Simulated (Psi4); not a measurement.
# CH3BFNO (SMILES NC1(F)BO1) at M06-L/6-31G(d) (spherical functions)

Aim: the energy change on altering one bond length of CH3BFNO at M06-L/6-31G* (spherical functions), from 2 runs. 

Program for the calculation: Psi4 1.11.

## 1. The molecule

CH3BFNO: 8 atoms, total charge 0, spin state singlet. As SMILES, `NC1(F)BO1`. Geometry: relaxed at PBE0-D4/def2-TZVP. This is one conformer, not always the lowest.

Bond lengths: N1–C2 1.387 Å, C2–F3 1.372 Å, C2–B4 1.510 Å, C2–O5 1.462 Å, B4–O5 1.335 Å, N1–H6 1.009 Å, N1–H7 1.013 Å, B4–H8 1.182 Å. Some angles: N1–C2–F3 113.8°, N1–C2–B4 127.1°, N1–C2–O5 115.3°, F3–C2–B4 118.6°, F3–C2–O5 108.3°, B4–C2–O5 53.3°, C2–B4–O5 61.5°, C2–O5–B4 65.2°, C2–N1–H6 112.2°, C2–N1–H7 112.6°.

## 2. Energy and forces at M06-L/6-31G(d) (spherical functions)

The input, job.in:

```
memory 2.2 GB

molecule {
  0 1
  N
  C 1 r2
  F 2 r3 1 a3
  B 2 r4 3 a4 1 d4
  O 4 r5 2 a5 3 d5
  H 1 r6 2 a6 3 d6
  H 1 r7 6 a7 2 d7
  H 4 r8 5 a8 2 d8

  r2 = 1.386838
  r3 = 1.372252
  a3 = 113.81735
  r4 = 1.510109
  a4 = 118.63327
  d4 = 172.80326
  r5 = 1.334943
  a5 = 61.48613
  d5 = 92.20994
  r6 = 1.009089
  a6 = 112.17406
  d6 = 84.90224
  r7 = 1.013371
  a7 = 110.34172
  d7 = 126.41103
  r8 = 1.182289
  a8 = 137.74032
  d8 = 178.17212
  symmetry c1
  no_reorient
  no_com
}

set reference rks
set puream true
set e_convergence 1e-09
set d_convergence 1e-08
set scf_type pk
set dft_radial_points 99
set dft_spherical_points 590

e_tot, wfn = gradient('m06-l/6-31G*', return_wfn=True)
oeprop(wfn, 'QUADRUPOLE', 'MULLIKEN_CHARGES', 'DIPOLE')
print_variables()
```

The run is started by

```
psi4 job.in job.out -n 1
```

job.out:

```text
[...]
  Running in c1 symmetry.
[...]
  Nuclear repulsion =  167.411303475654478
[...]
  Multiplicity = 1
[...]
  Nalpha       = 19
  Nbeta        = 19
[...]
    Number of basis functions: 76
[...]
   @RKS iter   1:  -294.29102862456153   -1.55501e-01   9.78991e-03 DIIS/ADIIS
[...]
   @RKS iter  12:  -294.52454741652406   -5.85487e-12   9.75223e-09 DIIS
[...]
    Orbital Energies [Eh]
    ---------------------
    Doubly Occupied:
       1A    -24.500348     2A    -19.022354     3A    -14.191055
       4A    -10.195783     5A     -6.679397     6A     -1.185510
       7A     -1.049144     8A     -0.877187     9A     -0.601621
      10A     -0.514792    11A     -0.495191    12A     -0.471834
      13A     -0.446573    14A     -0.387235    15A     -0.369104
      16A     -0.342281    17A     -0.326960    18A     -0.249140
      19A     -0.240770
[...]
  @RKS Final Energy:  -294.52454741652406
   => Energetics <=
    Nuclear Repulsion Energy =            167.4113034756544778
    One-Electron Energy =                -735.8504984691303434
    Two-Electron Energy =                 310.5534129007305069
    DFT Exchange-Correlation Energy =     -36.6387653237786495
    Empirical Dispersion Energy =           0.0000000000000000
    VV10 Nonlocal Energy =                  0.0000000000000000
    Total Energy =                       -294.5245474165240580
[...]
  -Total Gradient:
     Atom            X                  Y                   Z
    ------   -----------------  -----------------  -----------------
       1       -0.002756807376    -0.006385214384     0.002991259268
       2        0.008802831353    -0.004429952385    -0.002552754861
       3       -0.000649518239     0.005717822292    -0.003125146631
       4        0.005925999726     0.002216443056     0.002412307225
       5       -0.011629241322    -0.002808386892    -0.002155910504
       6        0.001803011720     0.001718230619     0.000971881100
       7       -0.000022560717     0.002690485102     0.000573589398
       8       -0.001471326949     0.001297431462     0.000903353635
[...]
 Multipole Moments:
 ------------------------------------------------------------------------------------
     Multipole            Electronic (a.u.)      Nuclear  (a.u.)        Total (a.u.)
 ------------------------------------------------------------------------------------
 L = 1.  Multiply by 2.5417464519 to convert [e a0] to [Debye]
 Dipole X            :          0.3524691           -0.9505592           -0.5980900
 Dipole Y            :         -1.2563634            1.1707035           -0.0856599
 Dipole Z            :          2.8411994           -3.3453869           -0.5041875
 Magnitude           :                                                    0.7869272
 L = 2.  Multiply by 1.3450342976 to convert [e a0^2] to [Debye ang]
 Quadrupole XX       :        -55.3262993           34.9870708          -20.3392285
 Quadrupole XY       :        -13.8710211           12.6575363           -1.2134848
[...]
```

It took 23 s on 1 thread of Intel Xeon 6975P-C (Granite Rapids), shared host; peak memory 1.3 GiB.

## 3. The distorted shape: the energy at M06-L/6-31G(d) (spherical functions)

The input, input.dat:

```
memory 2.2 GB

molecule molecule1 {
  0 1
  N     -0.503778     1.329872     0.255742
  C      0.054100    -0.061200    -0.289600
  F      0.122100    -0.132700    -1.658300
  B      0.337600    -1.307200     0.515100
  O      1.346900    -0.473000     0.255300
  H     -1.512278     1.351572     0.282542
  H     -0.148078     2.123072    -0.265058
  H      0.177200    -2.343100     1.061900
  units angstrom
  symmetry c1
  no_reorient
  no_com
}

set {
  basis                6-31G*
  puream               true
  e_convergence        1e-09
  d_convergence        1e-08
  scf_type             pk
  dft_radial_points    99
  dft_spherical_points 590
}

e_tot, wfn = energy('m06-l', return_wfn=True)
oeprop(wfn, 'QUADRUPOLE', 'WIBERG_LOWDIN_INDICES', 'MAYER_INDICES', title='M06-L')
print_variables()
```

The run is started by

```
psi4 -n 1 input.dat output.dat
```

output.dat:

```text
[...]
  Running in c1 symmetry.
[...]
  Nuclear repulsion =  162.172174828222012
[...]
  Multiplicity = 1
[...]
  Nalpha       = 19
  Nbeta        = 19
[...]
    Number of basis functions: 76
[...]
   @RKS iter   1:  -294.27205438810296   -3.64640e-01   9.79810e-03 ADIIS/DIIS
[...]
   @RKS iter  12:  -294.50371924590740   -5.17275e-12   9.79080e-09 DIIS
[...]
    Orbital Energies [Eh]
    ---------------------
    Doubly Occupied:
       1A    -24.513803     2A    -19.035120     3A    -14.190780
       4A    -10.213342     5A     -6.688931     6A     -1.193499
       7A     -1.057568     8A     -0.830159     9A     -0.606273
      10A     -0.507245    11A     -0.481194    12A     -0.463269
      13A     -0.445324    14A     -0.395260    15A     -0.376699
      16A     -0.342388    17A     -0.334008    18A     -0.255780
      19A     -0.228861
[...]
  @RKS Final Energy:  -294.50371924590740
   => Energetics <=
    Nuclear Repulsion Energy =            162.1721748282220119
    One-Electron Energy =                -725.3670253554323608
    Two-Electron Energy =                 305.2282581353726982
    DFT Exchange-Correlation Energy =     -36.5371268540698324
    Empirical Dispersion Energy =           0.0000000000000000
    VV10 Nonlocal Energy =                  0.0000000000000000
    Total Energy =                       -294.5037192459074049
[...]
 Multipole Moments:
 ------------------------------------------------------------------------------------
     Multipole            Electronic (a.u.)      Nuclear  (a.u.)        Total (a.u.)
 ------------------------------------------------------------------------------------
 L = 1.  Multiply by 2.5417464519 to convert [e a0] to [Debye]
 Dipole X            :        -17.4192806           16.7752840           -0.6439966
 Dipole Y            :          2.8014231           -2.7228157            0.0786074
 Dipole Z            :         17.3544317          -17.3379008            0.0165309
 Magnitude           :                                                    0.6489869
 L = 2.  Multiply by 1.3450342976 to convert [e a0^2] to [Debye ang]
 Quadrupole XX       :        -89.6514117           69.1057461          -20.5456656
 Quadrupole XY       :         52.3117419          -53.3237283           -1.0119863
[...]
```

Run time: 21 s. Hardware: 1 thread of Intel Xeon 6975P-C (Granite Rapids), shared host; peak memory 1.3 GiB.

## 4. Outcome

Level: M06-L/6-31G* (spherical functions).

| quantity | value |
| --- | --- |
| first shape: total energy | -294.52455 Eh |
| first shape: dipole moment | 2.00 D |
| first shape: HOMO energy | -6.55 eV |
| first shape: LUMO energy | -0.89 eV |
| first shape: HOMO–LUMO gap | 5.66 eV |
| first shape: largest force on an atom | 0.625 eV/Å |
| distorted shape: total energy | -294.50372 Eh |
| distorted shape: dipole moment | 1.65 D |
| distorted shape: HOMO energy | -6.23 eV |
| distorted shape: LUMO energy | -1.11 eV |
| distorted shape: HOMO–LUMO gap | 5.12 eV |
| energy change with the N1–C2 bond stretched from 1.387 to 1.595 Å | 0.567 eV |

With the N1–C2 bond stretched from 1.387 to 1.595 Å the energy rises by 0.57 eV (54.7 kJ/mol). The first shape isn't relaxed at this level, so the change isn't measured from a minimum. The largest force (first shape) is 0.63 eV/Å: the shape isn't a stationary point for this species at this level.
